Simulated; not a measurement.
# Al3AuN: a short molecular-dynamics run

What does Al3AuN do over 30 steps of 0.5 fs under a Langevin thermostat at 300 K? The cell is a defect cell of 5 atoms, taken as it stands, without a relaxation.

Program: an electronic-structure code. Level of theory: DFT PBE, plane waves, PAW, scalar-relativistic, no spin polarisation. These are calculated values, not measurements.

**1. The structure to begin with**

The cell holds 5 atoms (Al3AuN): a = 4.000 Å, b = 4.000 Å, c = 3.997 Å, α = 90.10°, β = 89.89°, γ = 90.21°.

Coordinates:

```xyz
5
Lattice="3.9997 -0.0074 0.0037 -0.0074 3.9999 -0.0036 0.0037 -0.0036 3.9974" Properties=species:S:1:pos:R:3 pbc="T T T"
Al    0.0166    3.9863    3.9860
Al    3.9811    1.9850    1.9666
N     1.9871   -0.0004    1.9877
Al    1.9625    2.0069    0.0055
Au    1.9845    1.9651    1.9643
```

**2. The run**

Contents of input.yaml:

```yaml
crystal:
  lattice:
    - [3.999698, -0.007378, 0.003723]
    - [-0.007378, 3.999864, -0.003563]
    - [0.003723, -0.003563, 3.997415]
  atoms:
    - { symbol: Al, position: [0.005072, 0.997495, 0.998032] }
    - { symbol: Al, position: [0.995816, 0.498531, 0.491486] }
    - { symbol: "N", position: [0.496361, 0.001257, 0.496779] }
    - { symbol: Al, position: [0.491592, 0.502647, 0.001367] }
    - { symbol: Au, position: [0.49661, 0.492648, 0.491357] }
kpoints:
  mp_grid: { grid: [4, 4, 4] }
magnetization:
  spin_polarized: false
scf:
  occupations: { method: fermi_dirac, width: 0.05 }
hamiltonian:
  pseudopotentials: { kind: paw }
  xc: pbe
basis:
  ecutwfc: 420
md:
  timestep: 0.5
  n_steps: 30
  ensemble: nvt_langevin
  temperature: 300.0
  initial_velocities: maxwell_boltzmann
  seed: 796635
```

On the command line:

```sh
dft run input.yaml --threads 2 --pin off --max-ram 2560MiB --backend cpu --events-out ev --progress --plain --runs-dir out
```

What it wrote, cut to the lines that bear on the results:

```text
Warning: md: disabling space-group detection — thermal motion breaks the input geometry's symmetry, so no spatial operation reduces the k-mesh or symmetrises the density; time reversal is kept, so that k and −k are solved as one point where they differ and the mesh holds both, and exact [...]
Warning: RAYON_NUM_THREADS=2 ignored (pool sized by the plan → 2); use --threads N
[...]
Pseudopotentials: kind: paw
Pseudopotential: Al, paw, valence charge 3, recommended cutoff 420 eV (normal), Al.paw
Pseudopotential: N, paw, valence charge 5, recommended cutoff 420 eV (normal), N.paw
Pseudopotential: Au, paw, valence charge 19, recommended cutoff 420 eV (normal), Au.paw
Functional definition: PBE
[...]
Crystal: 5 atoms, lattice volume = 63.951 Å³
Basis set: ecut = 420 eV, 1237 PW (Γ), exchange–correlation on 54×54×54 points (8 copies of the dense FFT grid, shifted against one another)
Bands: 22, of which v1, the nominal top of the filled ones, is band 17 counted from 1 (16 counted from 0)
Symmetry: 1 space group operations
k-points: 36 of 64 (time reversal used)
[...]
SCF iter   1: F=—  HF=-15132.153758 eV  |F-HF|=—  |Δ(HF+E_count)|=         —  Δρ=1.02e-2  dr2=5.94e-2  ethr=1.77e-3  ⟨swp⟩=7.8  Hψ=4474  notcnv=0
[...]
md step     0: t =     0.00 fs  T =   240.0 K  F+E_penalty+E_count = -15132.14257903 eV  E_kin = 0.155112 eV  (7 SCF iters)
[...]
md step     7: t =     3.50 fs  T =   287.7 K  F+E_penalty+E_count = -15132.17923202 eV  E_kin = 0.185933 eV  (3 SCF iters)
[...]
md step    14: t =     7.00 fs  T =   302.3 K  F+E_penalty+E_count = -15132.21775755 eV  E_kin = 0.195365 eV  (3 SCF iters)
[...]
md step    21: t =    10.50 fs  T =   365.6 K  F+E_penalty+E_count = -15132.23542409 eV  E_kin = 0.236317 eV  (3 SCF iters)
[...]
md step    28: t =    14.00 fs  T =   365.0 K  F+E_penalty+E_count = -15132.23283043 eV  E_kin = 0.235873 eV  (4 SCF iters)
md step    29: t =    14.50 fs  T =   373.4 K  F+E_penalty+E_count = -15132.23388220 eV  E_kin = 0.241320 eV  (3 SCF iters)
[...]
md step    30: t =    15.00 fs  T =   371.0 K  F+E_penalty+E_count = -15132.23542129 eV  E_kin = 0.239765 eV  (6 SCF iters)
SCF converged after 6 iterations
Free energy (F): -15132.235421 eV
[...]
E sigma→0 (E₀):  -15132.218795 eV
Entropy (-TS):   -0.033252 eV (-6.650 meV/atom)
Fermi energy:    13.821491 eV
[...]
--- Forces (eV/Å), atoms counted from 1 ---
  atom   1  Al    -0.38504092     0.67074448    -0.00555312
  atom   2  Al     0.69535199     0.05714560    -0.54649920
  atom   3  N     -0.45907443     0.96651036     0.99421027
  atom   4  Al    -0.57651555     0.58182441     2.30851197
  atom   5  Au     0.72533398    -2.27623046    -2.75070100
[...]
--- MD trajectory: 30 steps, t = 0.0 → 15.0 fs ---
  final state: T = 371.0 K   F+E_penalty+E_count = -15132.23542129 eV   E_kin = 0.239765 eV
```

Wall time 56 s (2 threads of an Arm CPU, shared host); peak memory 0.39 GiB.

**3. The trajectory**

The trajectory, every 2 steps (energies from step 0); msd is the mean square displacement from the start, the centre of mass held:

| time (fs) | T (K) | potential energy change (meV/atom) | msd Al (Å²) | msd N (Å²) | msd Au (Å²) |
| --- | --- | --- | --- | --- | --- |
| 0.0 | 240 | 0.0 | 0.000 | 0.000 | 0.000 |
| 1.0 | 263 | -1.6 | 0.000 | 0.000 | 0.000 |
| 2.0 | 266 | -3.9 | 0.000 | 0.000 | 0.000 |
| 3.0 | 278 | -6.2 | 0.000 | 0.000 | 0.000 |
| 4.0 | 294 | -8.4 | 0.001 | 0.000 | 0.000 |
| 5.0 | 309 | -10.8 | 0.001 | 0.001 | 0.000 |
| 6.0 | 321 | -13.1 | 0.001 | 0.001 | 0.000 |
| 7.0 | 302 | -15.0 | 0.002 | 0.001 | 0.000 |
| 8.0 | 321 | -16.5 | 0.002 | 0.001 | 0.000 |
| 9.0 | 366 | -17.6 | 0.003 | 0.002 | 0.000 |
| 10.0 | 365 | -18.4 | 0.004 | 0.002 | 0.000 |
| 11.0 | 380 | -18.6 | 0.004 | 0.003 | 0.000 |
| 12.0 | 409 | -18.4 | 0.005 | 0.004 | 0.000 |
| 13.0 | 377 | -18.0 | 0.006 | 0.005 | 0.000 |
| 14.0 | 365 | -18.1 | 0.007 | 0.006 | 0.000 |
| 15.0 | 371 | -18.6 | 0.008 | 0.007 | 0.000 |

time (fs), T (K) and a bar:
```
      0.0        240 
      0.5        265 #####
      1.5        242 
      2.0        266 #####
      2.5        259 ####
      3.5        288 #########
      4.0        294 ##########
      4.5        294 ##########
      5.0        309 #############
      6.0        321 ###############
      6.5        326 ################
      7.0        302 ###########
      8.0        321 ###############
      8.5        354 #####################
      9.0        366 #######################
     10.0        365 #######################
     10.5        366 #######################
     11.0        380 ##########################
     11.5        403 ##############################
     12.5        396 #############################
     13.0        377 #########################
     13.5        373 #########################
     14.5        373 #########################
     15.0        371 ########################
```

**4. Frames from the trajectory**

Positions (Å) and forces (eV/Å):

```xyz
5
Lattice="4.000 -0.007 0.004 -0.007 4.000 -0.004 0.004 -0.004 3.997" Properties=species:S:1:pos:R:3:forces:R:3 pbc="T T T" time_fs=2.0 T=266 dE=-0.0194
Al    0.023    3.976    3.974   -0.150    0.112   -0.115
Al    3.977    1.985    1.967    0.511    0.276    0.062
N     1.985   -0.005    1.995   -0.082   -0.978    0.296
Al    1.953    2.011    0.003   -0.131    0.512   -2.798
Au    1.985    1.966    1.965   -0.148    0.078    2.555
5
Lattice="4.000 -0.007 0.004 -0.007 4.000 -0.004 0.004 -0.004 3.997" Properties=species:S:1:pos:R:3:forces:R:3 pbc="T T T" time_fs=4.0 T=294 dE=-0.0422
Al    0.029    3.968    3.963   -0.180    0.185   -0.105
Al    3.973    1.984    1.968    0.893    0.213   -0.012
N     1.981   -0.011    2.003   -0.125   -0.681    0.415
Al    1.943    2.015   -0.002   -0.200    0.494   -2.319
Au    1.986    1.968    1.967   -0.387   -0.211    2.021
5
Lattice="4.000 -0.007 0.004 -0.007 4.000 -0.004 0.004 -0.004 3.997" Properties=species:S:1:pos:R:3:forces:R:3 pbc="T T T" time_fs=5.5 T=322 dE=-0.0600
Al    0.034    3.961    3.954   -0.204    0.245   -0.094
Al    3.970    1.985    1.968    1.133    0.173   -0.075
N     1.978   -0.015    2.009   -0.169   -0.479    0.497
Al    1.935    2.019   -0.007   -0.253    0.485   -1.799
Au    1.987    1.969    1.969   -0.506   -0.424    1.471
5
Lattice="4.000 -0.007 0.004 -0.007 4.000 -0.004 0.004 -0.004 3.997" Properties=species:S:1:pos:R:3:forces:R:3 pbc="T T T" time_fs=7.5 T=316 dE=-0.0791
Al    0.039    3.953    3.943   -0.244    0.332   -0.076
Al    3.968    1.986    1.967    1.360    0.128   -0.166
N     1.975   -0.019    2.015   -0.199   -0.236    0.578
Al    1.924    2.026   -0.015   -0.327    0.487   -0.933
Au    1.988    1.971    1.972   -0.590   -0.711    0.597
5
Lattice="4.000 -0.007 0.004 -0.007 4.000 -0.004 0.004 -0.004 3.997" Properties=species:S:1:pos:R:3:forces:R:3 pbc="T T T" time_fs=9.5 T=348 dE=-0.0901
Al    0.044    3.946    3.932   -0.282    0.412   -0.052
Al    3.967    1.987    1.969    1.443    0.085   -0.258
N     1.971   -0.026    2.021   -0.252    0.071    0.663
Al    1.912    2.032   -0.025   -0.391    0.491    0.069
Au    1.988    1.972    1.975   -0.518   -1.058   -0.421
5
Lattice="4.000 -0.007 0.004 -0.007 4.000 -0.004 0.004 -0.004 3.997" Properties=species:S:1:pos:R:3:forces:R:3 pbc="T T T" time_fs=11.0 T=380 dE=-0.0932
Al    0.047    3.941    3.923   -0.310    0.477   -0.035
Al    3.969    1.989    1.970    1.320    0.066   -0.329
N     1.967   -0.033    2.027   -0.302    0.390    0.739
Al    1.903    2.037   -0.032   -0.440    0.500    0.826
Au    1.988    1.973    1.977   -0.267   -1.433   -1.201
5
Lattice="4.000 -0.007 0.004 -0.007 4.000 -0.004 0.004 -0.004 3.997" Properties=species:S:1:pos:R:3:forces:R:3 pbc="T T T" time_fs=13.0 T=377 dE=-0.0902
Al    0.050    3.935    3.910   -0.347    0.573   -0.016
Al    3.973    1.992    1.970    1.038    0.055   -0.437
N     1.961   -0.041    2.036   -0.377    0.720    0.866
Al    1.892    2.045   -0.042   -0.504    0.538    1.781
Au    1.989    1.973    1.981    0.189   -1.887   -2.194
5
Lattice="4.000 -0.007 0.004 -0.007 4.000 -0.004 0.004 -0.004 3.997" Properties=species:S:1:pos:R:3:forces:R:3 pbc="T T T" time_fs=15.0 T=371 dE=-0.0928
Al    0.052    3.928    3.896   -0.385    0.671   -0.006
Al    3.978    1.995    1.969    0.695    0.057   -0.546
N     1.955   -0.048    2.046   -0.459    0.967    0.994
Al    1.879    2.053   -0.046   -0.577    0.582    2.309
Au    1.990    1.974    1.984    0.725   -2.276   -2.751
```

**5. Results**

| quantity | value |
| --- | --- |
| length | 30 steps of 0.5 fs |
| temperature, first and last step | 240 and 371 K |
| temperature, second half | mean 368 K, from 316 to 409 K |
| potential energy, second half | -18 meV/atom from the start |
| mean square displacement, second half | Al 0.005, N 0.003, Au 0.000 Å² |

Against a set 300 K the second half averages 368 K with a spread of 24 K (in equilibrium 5 atoms would scatter by about 110 K, over a far longer run); the potential energy of that half lies 18 meV/atom under the start, so the atoms have moved to lower-lying arrangements, and the energy set free heats the cell. No atom gets farther than 0.12 Å from its start, with the drift of the whole removed, against a typical distance of 2.0 Å between sites at the start. A run of 15 fs with 5 atoms shows the motion but fixes no equilibrium value.
